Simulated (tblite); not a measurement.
# IPEA1-xTB run of C2H3BF2 (SMILES FC1BC1F)

What is the vertical singlet–triplet gap of C2H3BF2 at IPEA1-xTB? The job is set up through an ASE script.

The results are computed with tblite 0.8.0.

20 further runs of the same task are left out: 20 set aside as unsound or not needed.

### Step 1. The system as given

C2H3BF2 has 8 atoms, charge 0, and is taken as a singlet. SMILES: `FC1BC1F`. The coordinates come from a GFN2-xTB relaxation.

Bond lengths: F1–C2 1.375 Å, C2–B3 1.551 Å, C2–C4 1.509 Å, B3–C4 1.552 Å, C4–F5 1.374 Å, C2–H6 1.089 Å, B3–H7 1.150 Å, C4–H8 1.089 Å. Some angles: F1–C2–B3 125.3°, F1–C2–C4 118.0°, B3–C2–C4 61.0°, C2–B3–C4 58.2°, C2–C4–B3 60.9°, C2–C4–F5 117.7°, B3–C4–F5 125.5°, F1–C2–H6 109.0°, B3–C2–H6 119.5°, C4–C2–H6 116.0°.

### Step 2. Energy and forces at IPEA1-xTB

Contents of start.xyz:

```xyz
8

F     -1.019890    -0.500720     1.577450
C     -0.157260     0.188620     0.758390
B      1.004450    -0.441220    -0.054430
C     -0.312800     0.022150    -0.732930
F     -0.463150     1.159590    -1.489420
H     -0.067420     1.212420     1.118240
H      2.049420    -0.918100    -0.111140
H     -1.033360    -0.722730    -1.066170
```

Contents of calc.py:

```python
"""IPEA1-xTB energy and gradient with ASE"""
import json
import numpy as np
from ase.io import read
from tblite.ase import TBLite
from ase.units import kcal, mol as mol_
from ase.units import Debye

mol = read("start.xyz")
start = mol.get_positions()

mol.calc = TBLite(method="IPEA1-xTB", accuracy=0.1, spin_polarization=1.0)
print(f"Potential energy: {mol.get_potential_energy() / (kcal / mol_):.6f} kcal/mol")
print(f"Dipole: {np.linalg.norm(mol.get_dipole_moment()) / Debye:.4f} D")
print("Charges:", np.round(mol.get_charges(), 4))
print("Forces (eV/angstrom):")
for a, F in zip(mol, mol.get_forces()):
    print(f"{a.symbol:<2} {F[0]:11.6f} {F[1]:11.6f} {F[2]:11.6f}")
json.dump(dict(energy=mol.get_potential_energy(), forces=mol.get_forces().tolist(), dipole=mol.get_dipole_moment().tolist(), charges=mol.get_charges().tolist(),
               symbols=mol.get_chemical_symbols(), start=start.tolist(), final=mol.positions.tolist()), open("results.json", "w"))
```

Launch:

```sh
python calc.py
```

Standard output:

```text
------------------------------------------------------------
  cycle        total energy    energy error   density error
------------------------------------------------------------
      1     -18.71050978835  -1.8872884E+01   3.6354940E-01
      2     -18.79001130457  -7.9501516E-02   2.2071122E-01
      3     -18.79123926759  -1.2279630E-03   2.9289698E-02
      4     -18.79152492016  -2.8565257E-04   4.6711383E-03
      5     -18.79159440728  -6.9487114E-05   1.5105593E-03
      6     -18.79162275805  -2.8350778E-05   3.5808358E-04
      7     -18.79162297758  -2.1952316E-07   3.2088774E-05
      8     -18.79162298110  -3.5211265E-09   1.3302686E-05
      9     -18.79162298304  -1.9422473E-09   2.1191704E-06
     10     -18.79162298306  -1.6090240E-11   2.1018807E-07
------------------------------------------------------------

 total:                                   0.011 sec
Potential energy: -11791.921452 kcal/mol
Dipole: 1.6421 D
Charges: [-0.1945  0.0696  0.0304  0.0697 -0.1943  0.0926  0.0342  0.0923]
Forces (eV/angstrom):
F    -0.139077    0.110582   -0.113310
C    -0.107284    0.251504    1.177199
B     0.023849   -0.006051   -0.011247
C    -0.339698   -0.042391   -1.139062
F    -0.163951    0.035562    0.122931
H     0.017185    0.059894    0.043770
H     0.754822   -0.342185   -0.039960
H    -0.045846   -0.066915   -0.040320
```

It took 0.98 s on 1 thread of Intel Xeon at 2.70GHz, shared host.

### Step 3. The triplet, same level

Contents of run.py:

```python
"""IPEA1-xTB energy and gradient with ASE"""
import json
import numpy as np
from ase import Atoms
from ase.units import Bohr
from tblite.ase import TBLite
from ase.units import Debye

system = Atoms(["F", "C", "B", "C", "F", "H", "H", "H"], positions=Bohr * np.array([
    [-1.927313, -0.946224, 2.980948],
    [-0.297178, 0.356440, 1.433149],
    [1.898135, -0.833785, -0.102858],
    [-0.591106, 0.041857, -1.385037],
    [-0.875227, 2.191308, -2.814596],
    [-0.127405, 2.291142, 2.113167],
    [3.872843, -1.734958, -0.210024],
    [-1.952767, -1.365762, -2.014769],
]))
start = system.get_positions()

system.calc = TBLite(
    method="IPEA1-xTB",
    charge=0,
    multiplicity=3,
    accuracy=0.1,
    spin_polarization=1.0,
    verbosity=0,
)
print(f"Potential energy: {system.get_potential_energy():.6f} eV")
print(f"Dipole: {np.linalg.norm(system.get_dipole_moment()) / Debye:.4f} D")
print("Charges:", np.round(system.get_charges(), 4))
print("Forces (eV/angstrom):")
for a, F in zip(system, system.get_forces()):
    print(f"{a.symbol:<2} {F[0]:11.6f} {F[1]:11.6f} {F[2]:11.6f}")
json.dump(dict(energy=system.get_potential_energy(), forces=system.get_forces().tolist(), dipole=system.get_dipole_moment().tolist(), charges=system.get_charges().tolist(),
               symbols=system.get_chemical_symbols(), start=start.tolist(), final=system.positions.tolist()), open("results.json", "w"))
```

Launch:

```sh
python run.py
```

Standard output:

```text
Potential energy: -507.444529 eV
Dipole: 0.6030 D
Charges: [-0.1452  0.1168 -0.1601  0.1171 -0.1455  0.1003  0.0148  0.1016]
Forces (eV/angstrom):
F     0.505768   -0.181653   -0.325401
C    -2.284763    2.022119   -0.287675
B     3.801760   -1.557072   -0.219728
C    -3.011640    0.278936    0.592101
F     0.529661   -0.280231    0.249114
H    -0.086362   -0.111112    0.406237
H     0.585818   -0.310622   -0.032148
H    -0.040242    0.139636   -0.382501
```

It took 0.22 s on 1 thread of Intel Xeon at 2.70GHz, shared host.

### Step 4. Outcome

Level: IPEA1-xTB.

| quantity | value |
| --- | --- |
| singlet: total energy | -18.79162 Eh |
| singlet: dipole moment | 1.64 D |
| singlet: largest force on an atom | 1.209 eV/Å |
| triplet: total energy | -18.64824 Eh |
| triplet: dipole moment | 0.60 D |
| triplet: largest force on an atom | 4.114 eV/Å |
| vertical energy of the triplet above the singlet | 3.902 eV |

At this shape the triplet lies 3.90 eV (376 kJ/mol) above the singlet. The largest force (singlet) is 1.21 eV/Å: the shape isn't a stationary point for this species at this level.
